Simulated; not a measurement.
**The Pd atom: HSE06 and PBE0 against PBE**

Aim: see what exact exchange does to the levels and moments, and what it costs. PBE is run first for comparison.

Method: DFT, plane waves (420 eV) with PBE-made PAW files, scalar-relativistic; functionals as named at each step.

**1. The system in its box**

A box of 14.0 × 14.4 × 14.8 Å, with unequal sides, keeps the periodic images far apart.

As a file:

```
CELL_PARAMETERS angstrom
14.00000 0.00000 0.00000
0.00000 14.40000 0.00000
0.00000 0.00000 14.80000
ATOMIC_POSITIONS crystal
Pd 0.50000 0.50000 0.50000
```

**2. PBE single point**

The run with PBE.

The input, input.yaml:

```yaml
crystal:
  lattice:
    - [14.0, 0.0, 0.0]
    - [0.0, 14.4, 0.0]
    - [0.0, 0.0, 14.8]
  atoms:
    - { symbol: Pd, position: [0.5, 0.5, 0.5], spin: 0.01 }
  symmetry: { detect: false, time_reversal: true }
hamiltonian:
  xc: pbe
  pseudopotentials:
    kind: paw
    paw:
      Pd: "pseudopotentials/Pd.paw"
basis:
  ecutwfc: 420
  fft_grid_basis: typed
kpoints:
  mp_grid: { grid: [1, 1, 1], shift: [0, 0, 0] }
magnetization:
  spin_polarized: true
scf:
  occupations: { method: fermi_dirac, width: 0.01 }
```

Run with:

```bash
dft run input.yaml --threads 4 --pin off --max-ram 10240MiB --backend cpu --events-out ev --progress --plain --runs-dir out
```

The log of the run, shortened:

```text
Warning: RAYON_NUM_THREADS=4 ignored (pool sized by the plan → 4); use --threads N
[...]
Pseudopotentials: kind: paw
Pseudopotential: Pd, paw, valence charge 18, recommended cutoff 420 eV (normal), <dir>
Functional definition: PBE
[...]
Crystal: 1 atoms, lattice volume = 2983.680 Å³
Basis set: ecut = 420 eV, 58327 PW (Γ)
Bands: 14, of which v1, the nominal top of the filled ones, is band 9 counted from 1 (8 counted from 0)
Symmetry: 1 space group operations
k-points: 1
[...]
Starting moments: Σ|m| = 0.01 μB on 1 of 1 site
[...]
SCF iter   1: F=—  HF=-6969.137534 eV  |F-HF|=—  |Δ(HF+E_count)|=         —  Δρ=6.26e-5 (↑5.83e-5 ↓6.26e-5)  dr2=2.27e-5  dr2_m=6.04e-5  M=0.000 μB ∫|m|=0.001 μB  β_m=0.30  ethr=1.32e-7  ⟨swp⟩=5.0  Hψ=300  notcnv=0
[...]
spin=Collinear: Resta preconditioning applied to the charge; magnetization (m = ρ↑ − ρ↓) channel mixes plain (no charge-response kernel on spin).
[...]
spin-set hold released at iteration 6 (site moments contracting): the magnetisation degrees of freedom join the quasi-Newton model from the next iteration; the mixer history was flushed
[...]
SCF iter  10: F=-6969.137580 eV  HF=-6969.137580 eV  |F-HF|=2.47e-10  |Δ(HF+E_count)|=  1.36e-10  Δρ=5.90e-8 (↑5.90e-8 ↓3.51e-8)  dr2=2.85e-10  dr2_m=4.36e-12  M=0.000 μB ∫|m|=0.000 μB  ethr=1.00e-12  ⟨swp⟩=3.0  Hψ=64  notcnv=0
[...]
iteration 10: the least curvature of the free energy that was read at this close is 0.045 (0.165 in the run's own bands): near zero (its residual is 0.001), and the free energy falls along no way that was tried (none was if the reading's last walks met no value under 0.05)
WARN: the starting moments were not kept: the SCF closed with an absolute magnetisation of 1.2e-6 μB, where they sum to 0.01 μB in size (1 site). That is at most 0.1 of that sum. Measured as dr2_m measures the in/out step, that magnetisation stands 5.5e-13 eV from none, at or under the [...]
SCF converged after 10 iterations
Magnetization: 0.0000 μB (9.0000 up, 9.0000 down)
Absolute magnetization: 0.0000 μB (∫|ρ↑−ρ↓|, with the PAW one-centre terms)
Spin contamination: 0.0000 ħ² per cell (⟨S²⟩ above its minimum at these occupations)
Per-site moments (μB) at R_I (Å): [(6.819827806445228e-11, 5.775)]
Free energy (F): -6969.137580 eV
[...]
E sigma→0 (E₀):  -6969.137580 eV
Fermi energy:    -3.557324 eV
[...]
--- Band table (eV) ---
  k-point 0 ↑: bands = ["-85.1693", "-51.0442", "-51.0442", "-51.0442", "-3.9295", "-3.9295", "-3.9295", "-3.9295", "-3.9295", "-3.2012", "-0.1751", "-0.1699", "-0.1639", "0.0550"]
[...]
```

Run time: 24 s. Hardware: 4 threads of Arm Neoverse V1, shared host; peak memory 1.5 GiB.

**3. HSE06 single point**

The run with HSE06.

input.yaml: that of step 2 with these lines changed.

```diff
@@ -9,3 +9,3 @@
 hamiltonian:
-  xc: pbe
+  xc: hse06
   pseudopotentials:
```

Run with:

```bash
dft run input.yaml --threads 4 --pin off --max-ram 10240MiB --backend cpu --events-out ev --progress --plain --runs-dir out
```

The log of the run, shortened:

```text
Warning: RAYON_NUM_THREADS=4 ignored (pool sized by the plan → 4); use --threads N
[...]
[... 2 set-up lines as earlier in the session ...]
Functional definition: HSE06
[...]
Crystal: 1 atoms, lattice volume = 2983.680 Å³
Basis set: ecut = 420 eV, 58327 PW (Γ)
Bands: 14, of which v1, the nominal top of the filled ones, is band 9 counted from 1 (8 counted from 0)
[... 1 set-up line as earlier in the session ...]
k-points: 1
[...]
Starting moments: Σ|m| = 0.01 μB on 1 of 1 site
[...]
SCF iter   1: F=—  HF=-6969.137685 eV  |F-HF|=—  |Δ(HF+E_count)|=         —  Δρ=1.25e-4 (↑1.25e-4 ↓4.83e-5)  dr2=7.13e-4  dr2_m=6.04e-5  M=0.000 μB ∫|m|=0.001 μB  β_m=0.30  ethr=2.94e-6  ⟨swp⟩=20.0  Hψ=332  notcnv=8  reapply=2
[...]
spin-set hold released at iteration 5 (site moments contracting): the magnetisation degrees of freedom join the quasi-Newton model from the next iteration; the mixer history was flushed
[...]
WARN: the starting moments were not kept: the SCF closed with an absolute magnetisation of 1.1e-4 μB, where they sum to 0.01 μB in size (1 site). That is at most 0.1 of that sum. Measured as dr2_m measures the in/out step, that magnetisation stands 2.3e-9 eV from none, at or under the [...]
this state was not tested for a lower state beside it, because the functional holds exact exchange (a hybrid, or Hartree-Fock), whose exchange loop this test does not read (fock_operator); the stability check (scf.self_checks: high) cannot read this state: a pseudopotential is PAW: the [...]
hybrid SCF converged: 4 outer / 16 inner (+8 warm-up), last move |dexx| = 1.94e-10 eV, tail = 4.21e-9 eV
Magnetization: 0.0000 μB (9.0000 up, 9.0000 down)
Absolute magnetization: 0.0001 μB (∫|ρ↑−ρ↓|, with the PAW one-centre terms)
Spin contamination: 0.0000 ħ² per cell (⟨S²⟩ above its minimum at these occupations)
Per-site moments (μB) at R_I (Å): [(-1.6103104347816954e-10, 5.775)]
Free energy (F): -6972.271773 eV
Frozen-core exchange: fock
[...]
E sigma→0 (E₀):  -6972.271773 eV
Fermi energy:    -3.668587 eV
[...]
--- Band table (eV) ---
  k-point 0 ↑: bands = ["-89.7426", "-54.3426", "-54.3426", "-54.3426", "-4.8868", "-4.8868", "-4.8868", "-4.8868", "-4.8867", "-2.4665"]
[...]
  guard bands above this table: 4 of the run's 14 bands. The solve was not asked for them (output.publish_guard_bands: true or output.eigenvalues: true publishes all)
```

Run time: 19 s. Hardware: 4 threads of Arm Neoverse V1, shared host; peak memory 2.3 GiB.

[end of part 1 of 2]
